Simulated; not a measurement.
# BW5: from a guess to a relaxed structure

The task: take a trial cell of BW5 to zero force and stress.

Method: DFT PBE, scalar-relativistic, plane waves, PAW.

**1. Starting point**

The structure is cubic, space group F-43m (No. 216). Conventional cell: a = 7.058 Å, b = 7.058 Å, c = 7.058 Å, α = 90.00°, β = 90.00°, γ = 90.00°. Around B (site symmetry -43m) lie 16 W at 2.93 to 3.06 Å. Around W (site symmetry -43m) lie 12 W at 2.93 Å and 4 B at 3.06 Å. W (site symmetry 3m) is surrounded by 9 W at 2.50 to 2.93 Å and 3 B at 2.93 Å.

As a file:

```xyz
6
Lattice="0.0000 3.5291 3.5291 3.5291 0.0000 3.5291 3.5291 3.5291 0.0000" Properties=species:S:1:pos:R:3 pbc="T T T"
B     0.0000    0.0000    0.0000
W     5.2936    5.2936    5.2936
W     4.4113    4.4113    2.6468
W     4.4113    2.6468    4.4113
W     2.6468    4.4113    4.4113
W     2.6468    2.6468    2.6468
```

Recipe of the guess: species swapped into a database cell of CaAu5 (F-43m, No. 216), with B on the Ca sites and W on the Au sites. Its size is a rough estimate.

**2. Probe: one point on a coarse mesh**

The input, input.yaml:

```yaml
crystal:
  lattice:
    - [0.0, 3.52906281, 3.52906281]
    - [3.52906281, 0.0, 3.52906281]
    - [3.52906281, 3.52906281, 0.0]
  atoms:
    - { symbol: B, position: [0.0, 0.0, 0.0] }
    - { symbol: W, position: [0.75, 0.75, 0.75] }
    - { symbol: W, position: [0.375, 0.375, 0.875] }
    - { symbol: W, position: [0.375, 0.875, 0.375] }
    - { symbol: W, position: [0.875, 0.375, 0.375] }
    - { symbol: W, position: [0.375, 0.375, 0.375] }
basis:
  ecutwfc: 420
kpoints:
  mp_grid: { grid: [4, 4, 4] }
hamiltonian:
  xc: pbe
scf:
  occupations: { method: gaussian, width: 0.1 }
  lower_state_search: "off"
output:
  forces: true
  stress: true
  eigenvalues: true
```

The run is started by

```sh
$ dft run input.yaml --threads 1 --pin off --max-ram 2560MiB --backend cpu --events-out ev --progress --plain --runs-dir out
```

Standard output, cut to the lines that bear on the results:

```text
[...]
SCF converged after 7 iterations
Free energy (F): -52072.416811 eV
[...]
E sigma→0 (E₀):  -52072.405722 eV
Entropy (-TS):   -0.022177 eV (-3.696 meV/atom)
Fermi energy:    21.135665 eV
[...]
--- Forces (eV/Å), atoms counted from 1 ---
  atom   1  B      0.00000000    -0.00000000     0.00000000
  atom   2  W     -0.00000000     0.00000000     0.00000000
  atom   3  W      0.35559595     0.35559595    -0.35559595
  atom   4  W      0.35559595    -0.35559595     0.35559595
  atom   5  W     -0.35559595     0.35559595     0.35559595
  atom   6  W     -0.35559595    -0.35559595    -0.35559595
[...]
--- Stress (GPa, compression-positive) ---
       32.021345       0.000000       0.000000
        0.000000      32.021345      -0.000000
        0.000000      -0.000000      32.021345
  P = ⅓ Tr σ = 32.0213 GPa (320.213 kbar)
--- Band table (eV; the first three rows and the last of 8) ---
[...]
```

Run time: 6.8 s. Hardware: 1 thread of AMD EPYC 7R43 (Zen 3), shared host; peak memory 0.36 GiB.

Read-out: pressure 32.0 GPa, largest force 0.62 eV/Å, gap on this mesh none (metal). A guess like this is first relaxed loosely on the coarse mesh.

**3. A loose first relaxation**

input.yaml: that of step 2 with these lines changed.

```diff
@@ -25 +25,6 @@
   eigenvalues: true
+relax:
+  adjacent_minimum: "off"
+  f_tol: 0.04
+  max_steps: 70
+  cell: { stress_tol: 0.4 }
```

The run is started by

```sh
$ dft run input.yaml --threads 1 --pin off --max-ram 2560MiB --backend cpu --events-out ev --progress --plain --runs-dir out
```

Standard output:

```text
Warning: RAYON_NUM_THREADS=1 ignored (pool sized by the plan → 1); use --threads N
Engine: dft, x86_64-unknown-linux-gnu
Pseudopotentials: kind: paw
Pseudopotential: B, paw, valence charge 3, recommended cutoff 420 eV (normal), B.paw
Pseudopotential: W, paw, valence charge 14, recommended cutoff 420 eV (normal), W.paw
Functional definition: PBE
  parameter kappa = 0.804
  parameter beta = 0.06672455060314922
  exchange = pbe_x(kappa = kappa, mu = beta*pi^2/3)
  correlation = pbe_c(beta = beta)
Crystal: 6 atoms, lattice volume = 87.904 Å³
Basis set: ecut = 420 eV, 1759 PW (Γ), exchange–correlation on 72×72×72 points (8 copies of the dense FFT grid, shifted against one another)
Bands: 44, of which v1, the nominal top of the filled ones, is band 37 counted from 1 (36 counted from 0)
Symmetry: 24 space group operations
Space group: F-43m (ITA 216), of the structure as read, at distance tolerance 4.4e-5 Å
k-points: 8 of 64 (time reversal used)
Non-local potential: B, projectors of the file, l = 0: 2, l = 1: 2, l = 2: 1
Non-local potential: W, projectors of the file, l = 0: 3, l = 1: 2, l = 2: 2, l = 3: 1
PAW form: soft (Blöchl's): semilocal exchange-correlation on the pseudo side does not see the compensation charge
PAW one-centre angular grid: B, 110 points (default); XC on 64 Gauss nodes
PAW one-centre angular grid: W, 590 points (default); XC on 64 Gauss nodes
Initial density: superposition of atomic densities (neutral atoms: chi_scale 0, normalization atom), corrected by the library's trained network
Initial wavefunctions: pseudopotential atomic-orbital guess
Functional: x = pbe(κ = 0.804, μ = 0.2195149727645171), c = pbe(β = 0.06672455060314922)
SCF iter   1: F=—  HF=-52072.493455 eV  |F-HF|=—  |Δ(HF+E_count)|=         —  Δρ=1.34e-2  dr2=4.35e-1  ethr=1.77e-3  ⟨swp⟩=5.0  Hψ=1348  notcnv=0
preconditioner: auto → Resta (q_TF=auto, 2.645 Å⁻¹)  ε∞=17.8  [insulator: Δε(μ)=0.150 eV  Ē_g=5.547 eV  σ=0.100 eV  W_gap=0.55  n_scr=26 (ndim 8)  ℏωp=22.8 eV  f_vac=0.000  D(μ)=2.55/eV (n_scr^D=14)  ε∞_Penn≈17.8]
SCF iter   2: F=—  HF=-52072.436698 eV  |F-HF|=—  |Δ(HF+E_count)|=   5.68e-2  Δρ=6.88e-3  dr2=1.09e-1  ethr=5.96e-4  ⟨swp⟩=1.1  Hψ=417  notcnv=0
preconditioner: auto → Kerker (q_TF=auto, 2.645 Å⁻¹)  [metal: Δε(μ)=0.070 eV  Ē_g=5.534 eV  σ=0.100 eV  W_gap=0.34  n_scr=26 (ndim 8)  ℏωp=22.8 eV  f_vac=0.000  D(μ)=3.33/eV (n_scr^D=26)]
SCF iter   3: F=—  HF=-52072.416966 eV  |F-HF|=—  |Δ(HF+E_count)|=   1.97e-2  Δρ=1.13e-3  dr2=1.04e-3  ethr=1.49e-4  ⟨swp⟩=2.0  Hψ=457  notcnv=0
SCF iter   4: F=—  HF=-52072.416802 eV  |F-HF|=—  |Δ(HF+E_count)|=   1.64e-4  Δρ=2.58e-4  dr2=1.61e-4  ethr=1.42e-6  ⟨swp⟩=2.0  Hψ=516  notcnv=0
SCF iter   5: F=—  HF=-52072.416772 eV  |F-HF|=—  |Δ(HF+E_count)|=   3.04e-5  Δρ=7.16e-5  dr2=5.16e-6  ethr=2.21e-7  ⟨swp⟩=2.0  Hψ=461  notcnv=0
SCF iter   6: F=—  HF=-52072.416811 eV  |F-HF|=—  |Δ(HF+E_count)|=   3.91e-5  Δρ=1.74e-5  dr2=3.61e-7  ethr=7.07e-9  ⟨swp⟩=2.0  Hψ=472  notcnv=0  defer=9
SCF iter   7: F=-52072.416811 eV  HF=-52072.416811 eV  |F-HF|=8.37e-10  |Δ(HF+E_count)|=   5.63e-8  Δρ=1.77e-6  dr2=2.63e-9  ethr=1.37e-10  ⟨swp⟩=9.2  Hψ=1370  notcnv=0
SCF 1 converged in 7 iterations: F = -52072.416811 eV  dr2 = 2.63e-9
relax step   1: F+E_penalty+E_count = -52072.41681067 eV  Δ(F+E_penalty+E_count) = +0.000e0 eV  max|allowed force component| = 3.556e-1 eV/Å  Δτ_max = 0.0000 Å  P = +32.021 GPa  Ω = 87.904 Å³  (7 SCF iters, dr2 threshold 1.00e-7 eV, accepted)
Crystal: 6 atoms, lattice volume = 101.397 Å³
Basis set: ecut = 420 eV, 1989 PW (Γ), exchange–correlation on 72×72×72 points (8 copies of the dense FFT grid, shifted against one another)
Initial density: handed on by an earlier stage of this run
Initial wavefunctions: those handed on with the density
iter 1 solved again at ethr=1.13e-3 eV; its pass at ethr=3.10e-3 eV (dr2=8.23e-1 eV) is discarded
SCF iter   1: F=—  HF=-52073.391684 eV  |F-HF|=—  |Δ(HF+E_count)|=         —  Δρ=1.54e-2  dr2=8.24e-1  ethr=1.13e-3  ⟨swp⟩=1.1  Hψ=1942  notcnv=0
preconditioner: auto → Kerker (q_TF=auto, 2.583 Å⁻¹)  [metal: Δε(μ)=0.012 eV  Ē_g=4.751 eV  σ=0.100 eV  W_gap=0.07  n_scr=26 (ndim 8)  ℏωp=21.2 eV  f_vac=0.000  D(μ)=5.43/eV (n_scr^D=58)]
SCF iter   2: F=—  HF=-52073.300777 eV  |F-HF|=—  |Δ(HF+E_count)|=   9.09e-2  Δρ=8.19e-3  dr2=2.32e-1  ethr=1.13e-3  ⟨swp⟩=1.1  Hψ=355  notcnv=0
preconditioner: auto → Resta (q_TF=auto, 2.583 Å⁻¹)  ε∞=20.8  [insulator: Δε(μ)=0.413 eV  Ē_g=4.759 eV  σ=0.100 eV  W_gap=0.53  n_scr=26 (ndim 8)  ℏωp=21.2 eV  f_vac=0.000  D(μ)=5.65/eV (n_scr^D=58)  ε∞_Penn≈20.8]
SCF iter   3: F=—  HF=-52073.256875 eV  |F-HF|=—  |Δ(HF+E_count)|=   4.39e-2  Δρ=1.43e-3  dr2=3.56e-3  ethr=3.18e-4  ⟨swp⟩=2.1  Hψ=472  notcnv=0
SCF iter   4: F=—  HF=-52073.255849 eV  |F-HF|=—  |Δ(HF+E_count)|=   1.03e-3  Δρ=3.14e-4  dr2=1.06e-4  ethr=4.87e-6  ⟨swp⟩=2.0  Hψ=528  notcnv=0
SCF iter   5: F=—  HF=-52073.255834 eV  |F-HF|=—  |Δ(HF+E_count)|=   1.48e-5  Δρ=4.49e-5  dr2=2.63e-6  ethr=1.46e-7  ⟨swp⟩=2.0  Hψ=459  notcnv=0  defer=1
SCF iter   6: F=-52073.255834 eV  HF=-52073.255834 eV  |F-HF|=2.13e-8  |Δ(HF+E_count)|=   2.46e-7  Δρ=8.32e-6  dr2=7.27e-8  ethr=8.22e-10  ⟨swp⟩=9.5  Hψ=1432  notcnv=0
SCF 2 converged in 6 iterations: F = -52073.255834 eV  dr2 = 7.27e-8
relax step   2: F+E_penalty+E_count = -52073.25583360 eV  Δ(F+E_penalty+E_count) = -8.390e-1 eV  max|allowed force component| = 1.415e-1 eV/Å  Δτ_max = 0.0103 Å  P = -7.320 GPa  Ω = 101.397 Å³  energy of the carried Pulay correction = -7.737e-3 eV  (6 SCF iters, dr2 threshold 6.00e-7 eV, accepted)
Crystal: 6 atoms, lattice volume = 98.578 Å³
Basis set: ecut = 420 eV, 1917 PW (Γ), exchange–correlation on 72×72×72 points (8 copies of the dense FFT grid, shifted against one another)
iter 1 solved again at ethr=3.46e-5 eV; its pass at ethr=3.10e-3 eV (dr2=2.52e-2 eV) is discarded
SCF iter   1: F=—  HF=-52073.339870 eV  |F-HF|=—  |Δ(HF+E_count)|=         —  Δρ=2.83e-3  dr2=2.57e-2  ethr=3.46e-5  ⟨swp⟩=1.2  Hψ=1579  notcnv=0
preconditioner: auto → Kerker (q_TF=auto, 2.595 Å⁻¹)  [metal: Δε(μ)=0.024 eV  Ē_g=4.914 eV  σ=0.100 eV  W_gap=0.13  n_scr=26 (ndim 8)  ℏωp=21.5 eV  f_vac=0.000  D(μ)=6.38/eV (n_scr^D=58)]
SCF iter   2: F=—  HF=-52073.337211 eV  |F-HF|=—  |Δ(HF+E_count)|=   2.66e-3  Δρ=1.50e-3  dr2=7.26e-3  ethr=3.46e-5  ⟨swp⟩=1.0  Hψ=352  notcnv=0
preconditioner: auto → Resta (q_TF=auto, 2.595 Å⁻¹)  ε∞=20.1  [insulator: Δε(μ)=0.396 eV  Ē_g=4.914 eV  σ=0.100 eV  W_gap=0.52  n_scr=26 (ndim 8)  ℏωp=21.5 eV  f_vac=0.000  D(μ)=6.37/eV (n_scr^D=58)  ε∞_Penn≈20.1]
SCF iter   3: F=—  HF=-52073.335964 eV  |F-HF|=—  |Δ(HF+E_count)|=   1.25e-3  Δρ=2.88e-4  dr2=2.31e-4  ethr=9.95e-6  ⟨swp⟩=2.0  Hψ=439  notcnv=0
SCF iter   4: F=—  HF=-52073.335923 eV  |F-HF|=—  |Δ(HF+E_count)|=   4.17e-5  Δρ=6.37e-5  dr2=3.64e-6  ethr=3.16e-7  ⟨swp⟩=2.0  Hψ=480  notcnv=0
iter 5 did not close the SCF: its close was put off for the readings that it lacked (scf_convergence_deferred on its scf_iter line)
SCF iter   5: F=-52073.335922 eV  HF=-52073.335922 eV  |F-HF|=4.99e-8  |Δ(HF+E_count)|=   4.38e-7  Δρ=1.49e-5  dr2=2.00e-7  ethr=4.99e-9  ⟨swp⟩=2.2  Hψ=484  notcnv=0
SCF iter   6: F=-52073.335922 eV  HF=-52073.335922 eV  |F-HF|=2.55e-9  |Δ(HF+E_count)|=   2.46e-8  Δρ=2.01e-6  dr2=5.06e-9  ethr=2.74e-10  ⟨swp⟩=3.4  Hψ=1283  notcnv=0
SCF 3 converged in 6 iterations: F = -52073.335922 eV  dr2 = 5.06e-9
relax step   3: F+E_penalty+E_count = -52073.33592220 eV  Δ(F+E_penalty+E_count) = -8.009e-2 eV  max|allowed force component| = 5.763e-2 eV/Å  Δτ_max = 0.0027 Å  P = -1.238 GPa  Ω = 98.578 Å³  energy of the carried Pulay correction = -6.212e-3 eV  (6 SCF iters, dr2 threshold 6.00e-7 eV, accepted)
Crystal: 6 atoms, lattice volume = 98.013 Å³
iter 1 solved again at ethr=1.73e-6 eV; its pass at ethr=3.10e-3 eV (dr2=1.26e-3 eV) is discarded
SCF iter   1: F=—  HF=-52073.338781 eV  |F-HF|=—  |Δ(HF+E_count)|=         —  Δρ=6.43e-4  dr2=1.24e-3  ethr=1.73e-6  ⟨swp⟩=2.0  Hψ=1550  notcnv=0
preconditioner: auto → Resta (q_TF=auto, 2.598 Å⁻¹)  ε∞=20.0  [insulator: Δε(μ)=0.396 eV  Ē_g=4.942 eV  σ=0.100 eV  W_gap=0.54  n_scr=26 (ndim 8)  ℏωp=21.5 eV  f_vac=0.000  D(μ)=6.38/eV (n_scr^D=58)  ε∞_Penn≈20.0]
SCF iter   2: F=—  HF=-52073.338629 eV  |F-HF|=—  |Δ(HF+E_count)|=   1.52e-4  Δρ=3.17e-4  dr2=2.93e-4  ethr=1.70e-6  ⟨swp⟩=1.0  Hψ=352  notcnv=0
SCF iter   3: F=—  HF=-52073.338579 eV  |F-HF|=—  |Δ(HF+E_count)|=   5.04e-5  Δρ=5.17e-5  dr2=5.83e-6  ethr=4.02e-7  ⟨swp⟩=2.0  Hψ=468  notcnv=0
iter 4 did not close the SCF: its close was put off for the readings that it lacked (scf_convergence_deferred on its scf_iter line)
SCF iter   4: F=-52073.338577 eV  HF=-52073.338577 eV  |F-HF|=1.76e-7  |Δ(HF+E_count)|=   1.55e-6  Δρ=1.41e-5  dr2=2.70e-7  ethr=7.99e-9  ⟨swp⟩=2.0  Hψ=481  notcnv=0
iter 5 did not close the SCF: its close was put off for the readings that it lacked (scf_convergence_deferred on its scf_iter line)
SCF iter   5: F=-52073.338577 eV  HF=-52073.338577 eV  |F-HF|=1.40e-9  |Δ(HF+E_count)|=   4.28e-8  Δρ=1.84e-6  dr2=3.78e-9  ethr=3.70e-10  ⟨swp⟩=2.0  Hψ=469  notcnv=0
SCF iter   6: F=-52073.338577 eV  HF=-52073.338577 eV  |F-HF|=1.24e-10  |Δ(HF+E_count)|=  7.28e-10  Δρ=3.77e-7  dr2=2.04e-10  ethr=5.18e-12  ⟨swp⟩=1.1  Hψ=879  notcnv=0
SCF 4 converged in 6 iterations: F = -52073.338577 eV  dr2 = 2.04e-10
relax step   4: F+E_penalty+E_count = -52073.33857717 eV  Δ(F+E_penalty+E_count) = -2.655e-3 eV  max|allowed force component| = 1.285e-2 eV/Å  Δτ_max = 0.0012 Å  P = +0.088 GPa  Ω = 98.013 Å³  energy of the carried Pulay correction = -5.901e-3 eV  (6 SCF iters, dr2 threshold 6.00e-7 eV, accepted)
Initial wavefunctions: pseudopotential atomic-orbital guess (no wavefunctions were taken with the density)
iter 1 solved again at ethr=6.94e-8 eV; its pass at ethr=3.10e-3 eV (dr2=5.07e-5 eV) is discarded
SCF iter   1: F=—  HF=-52073.344358 eV  |F-HF|=—  |Δ(HF+E_count)|=         —  Δρ=3.85e-4  dr2=1.30e-5  ethr=6.94e-8  ⟨swp⟩=3.8  Hψ=2232  notcnv=0
preconditioner: auto → Resta (q_TF=auto, 2.598 Å⁻¹)  ε∞=20.0  [insulator: Δε(μ)=0.402 eV  Ē_g=4.942 eV  σ=0.100 eV  W_gap=0.56  n_scr=26 (ndim 8)  ℏωp=21.5 eV  f_vac=0.000  D(μ)=6.36/eV (n_scr^D=58)  ε∞_Penn≈20.0]
SCF iter   2: F=—  HF=-52073.344471 eV  |F-HF|=—  |Δ(HF+E_count)|=   1.13e-4  Δρ=2.00e-4  dr2=3.36e-6  ethr=1.78e-8  ⟨swp⟩=1.4  Hψ=355  notcnv=0
SCF iter   3: F=—  HF=-52073.344523 eV  |F-HF|=—  |Δ(HF+E_count)|=   5.22e-5  Δρ=8.50e-6  dr2=1.32e-8  ethr=4.61e-9  ⟨swp⟩=3.0  Hψ=656  notcnv=0
iter 4 did not close the SCF: its close was put off for the readings that it lacked (scf_convergence_deferred on its scf_iter line)
SCF iter   4: F=-52073.344523 eV  HF=-52073.344523 eV  |F-HF|=5.24e-10  |Δ(HF+E_count)|=   2.34e-8  Δρ=1.71e-6  dr2=1.30e-9  ethr=1.80e-11  ⟨swp⟩=2.4  Hψ=569  notcnv=0
iter 5 did not close the SCF: its close was put off for the readings that it lacked (scf_convergence_deferred on its scf_iter line)
SCF iter   5: F=-52073.344523 eV  HF=-52073.344523 eV  |F-HF|=0.00e0  |Δ(HF+E_count)|=  6.55e-10  Δρ=1.55e-7  dr2=1.39e-11  ethr=1.78e-12  ⟨swp⟩=2.0  Hψ=453  notcnv=0
SCF iter   6: F=-52073.344523 eV  HF=-52073.344523 eV  |F-HF|=3.64e-11  |Δ(HF+E_count)|=  4.37e-11  Δρ=2.90e-8  dr2=3.65e-13  ethr=1.00e-12  ⟨swp⟩=2.1  Hψ=810  notcnv=0
SCF 5 converged in 6 iterations: F = -52073.344523 eV  dr2 = 3.65e-13
relax step   5: F+E_penalty+E_count = -52073.34452308 eV  Δ(F+E_penalty+E_count) = -5.946e-3 eV  max|allowed force component| = 1.277e-2 eV/Å  Δτ_max = 0.0000 Å  P = +0.085 GPa  Ω = 98.013 Å³  stress off target by 8.48e-2 GPa  SCF on the basis re-selected at this cell (its energy is not comparable with the rows above)  (6 SCF iters)
basis re-selected at this cell: Δ(F+E_penalty+E_count) = -5.946e-3 eV, ΔP = -0.003 GPa vs the last step (what re-selecting the basis moved, of the pressure what is left beyond the Pulay correction that the steps carried, after the strain that the cell walked since its last selection, with what the two solves' SCF thresholds leave and, on support functions, any second-order correction that the steps lacked; it is no measure of the basis error at this ecutwfc). This SCF's stress stands 8.48e-2 GPa from its target on what of the cell is left free (relax.cell.stress_tol is 4.00e-1 GPa) and its largest allowed force component is 1.28e-2 eV/Å (relax.f_tol is 4.00e-2 eV/Å): within both
SCF converged after 6 iterations
Free energy (F): -52073.344523 eV
Harris-Foulkes:  -52073.344523 eV  (|F-HF|=3.64e-11)
Internal energy: -52073.312725 eV  (E = F + TS)
E sigma→0 (E₀):  -52073.328624 eV
Entropy (-TS):   -0.031798 eV (-5.300 meV/atom)
Fermi energy:    18.569015 eV
--- Per-component energies (eV) ---
  E_band       = -635.169244
  E_kinetic    = 2286.301807
  E_local      = -4290.386873  (includes V_loc(G=0)·N_el)
  E_nonlocal   = 20.676102
  E_hartree    = 1600.371369
  E_xc         = -1360.482016
  E_vxc        = -1223.902330  (∫ρ·V_xc dr)
  E_paw        = -42892.055322  (= ΣΔE_a)
  E_vpaw       = -628.600401  (= ΣTr[D̂ρ^β])
  E_aug_tail   = -0.000293  (compensation charges beyond the density's cutoff)
  E_ewald      = -7437.737498
  E_smearing   = -0.031798  (= −TS)
  E_closure    = 0.000000  (closes the sum)
  Σ components = -52073.344523   (vs F -52073.344523, Δ=0.00e0)
--- Forces (eV/Å), atoms counted from 1 ---
  atom   1  B      0.00000000    -0.00000000     0.00000000
  atom   2  W     -0.00000000     0.00000000    -0.00000000
  atom   3  W     -0.01277327    -0.01277327     0.01277327
  atom   4  W     -0.01277327     0.01277327    -0.01277327
  atom   5  W      0.01277327    -0.01277327    -0.01277327
  atom   6  W      0.01277327     0.01277327     0.01277327
  max |Σ_I F_I| component: 1.99e-16 eV/Å
--- Stress (GPa, compression-positive) ---
        0.084798       0.000000       0.000000
        0.000000       0.084798      -0.000000
        0.000000       0.000000       0.084798
  P = ⅓ Tr σ = 0.0848 GPa (0.848 kbar)
--- Band table (eV; the first three rows and the last of 8) ---
  k-point 0: bands = ["-55.6973", "-55.3181", "-55.0793", "-55.0793", "-55.0793", "-21.0328", "-20.1562", "-20.1562", "-20.1562", "-19.7824", "-19.7824", "-19.7715", "-19.7715", "-19.7715", "-18.9773", "-18.9773", "-18.9773", "-18.6315", "-18.6315", "-18.6315", "9.0521", "11.2412", "13.4614", "13.4614", "13.4614", "14.1874", "14.1874", "14.1874", "15.4036", "15.4036", "16.6330", "17.6074", "17.6074", "17.6102", "17.6102", "17.6102", "20.3995", "20.3995", "20.3995", "21.0947", "21.0947", "21.0947", "21.8103", "21.8103"]
  k-point 1: bands = ["-55.6967", "-55.2940", "-55.1048", "-55.0793", "-55.0793", "-20.8504", "-20.0940", "-20.0940", "-20.0704", "-19.8147", "-19.8147", "-19.7853", "-19.6622", "-19.6622", "-19.1012", "-19.1012", "-18.9772", "-18.9462", "-18.6656", "-18.6656", "9.7535", "11.7040", "13.2024", "13.8349", "13.8349", "13.8741", "14.6522", "14.6522", "15.7947", "15.7947", "16.7651", "16.8133", "16.8133", "17.7690", "17.7690", "18.0149", "19.7289", "20.0175", "20.0175", "20.1733", "20.8715", "20.8715", "20.9501", "21.7201"]
  k-point 2: bands = ["-55.6962", "-55.2604", "-55.1397", "-55.0793", "-55.0793", "-20.6520", "-20.0572", "-20.0572", "-19.8591", "-19.7717", "-19.7717", "-19.6535", "-19.5474", "-19.4461", "-19.4461", "-19.3928", "-19.3928", "-18.9770", "-18.6888", "-18.6888", "11.0577", "11.4831", "12.8802", "14.2541", "14.2541", "14.3735", "15.3090", "15.3090", "16.1353", "16.1353", "16.6026", "16.6026", "16.6490", "17.1265", "17.4434", "17.4434", "18.5587", "19.7318", "19.7318", "20.1342", "20.2926", "20.2926", "20.8146", "21.2743"]
  k-point 7: bands = ["-55.6960", "-55.2066", "-55.1945", "-55.0793", "-55.0792", "-20.2295", "-20.1714", "-19.9872", "-19.8898", "-19.8785", "-19.8000", "-19.7107", "-19.5186", "-19.4426", "-19.4377", "-19.4363", "-19.1479", "-19.1413", "-18.8381", "-18.8379", "11.4653", "13.0609", "13.2648", "13.4358", "14.6854", "15.2015", "15.3299", "15.3384", "15.4835", "15.6011", "15.9550", "16.3177", "16.7571", "16.8563", "17.3703", "17.7301", "18.3822", "18.5588", "19.0429", "19.0810", "20.4503", "20.9259", "20.9610", "21.5867"]
--- Relaxed structure (4 steps of the walk, 4 accepted, 1 SCFs on fresh bases) ---
  F+E_penalty+E_count = -52073.34452308 eV   max|allowed force component| = 1.277e-2 eV/Å   (the final SCF, on the basis selected at the relaxed cell)
  cell:  # Å, volume = 98.0131 Å³
    - [-7.744965490001295e-33, 3.659469079646818, 3.659469079646818]
    - [3.659469079646818, -2.471255435954361e-33, 3.659469079646818]
    - [3.659469079646818, 3.659469079646818, -7.362812587534127e-33]
  atoms:
    - { symbol: B, position: [-2.8161924141132464e-20, 4.3522973672658e-20, -1.2800874609601975e-20] }
    - { symbol: W, position: [0.75, 0.75, 0.75] }
    - { symbol: W, position: [0.3744772680411359, 0.3744772680411359, 0.8765681958765923] }
    - { symbol: W, position: [0.3744772680411359, 0.8765681958765923, 0.3744772680411359] }
    - { symbol: W, position: [0.8765681958765923, 0.3744772680411359, 0.3744772680411359] }
    - { symbol: W, position: [0.3744772680411359, 0.3744772680411359, 0.3744772680411359] }
```

Wall time 16 s (1 thread of AMD EPYC 7R43 (Zen 3), shared host); peak memory 0.39 GiB.

Step by step:

```
step  energy from step 1 (eV/cell)  largest force component (eV/Å)  pressure (GPa)  volume (Å³)
   1                        0.0000                          0.3556           32.02        87.90
   2                       -0.8390                          0.1415           -7.32       101.40
   3                       -0.9191                          0.0576           -1.24        98.58
   4                       -0.9218                          0.0128            0.09        98.01
   5                       -0.9277                          0.0128            0.08        98.01
```

Step 1 is the start. Step 5 repeats the geometry before it on a plane-wave basis chosen anew for that cell, so its energy need not be comparable with the rows above.

Lengths and angles in the start's conventional setting:

|  | before | after | change |
| --- | --- | --- | --- |
| a (Å) | 7.058 | 7.319 | +3.7 % |
| b (Å) | 7.058 | 7.319 | +3.7 % |
| c (Å) | 7.058 | 7.319 | +3.7 % |
| volume (Å³/atom) | 14.65 | 16.34 | +11.5 % |
| shortest distance (Å) | 2.495 | 2.577 | +3.3 % |
| space group (0.01 Å) | F-43m | F-43m | same |

The run keeps the 24 symmetry operations of the start, so it could not have lowered the symmetry.

(Part 1 of 2 ends here.)
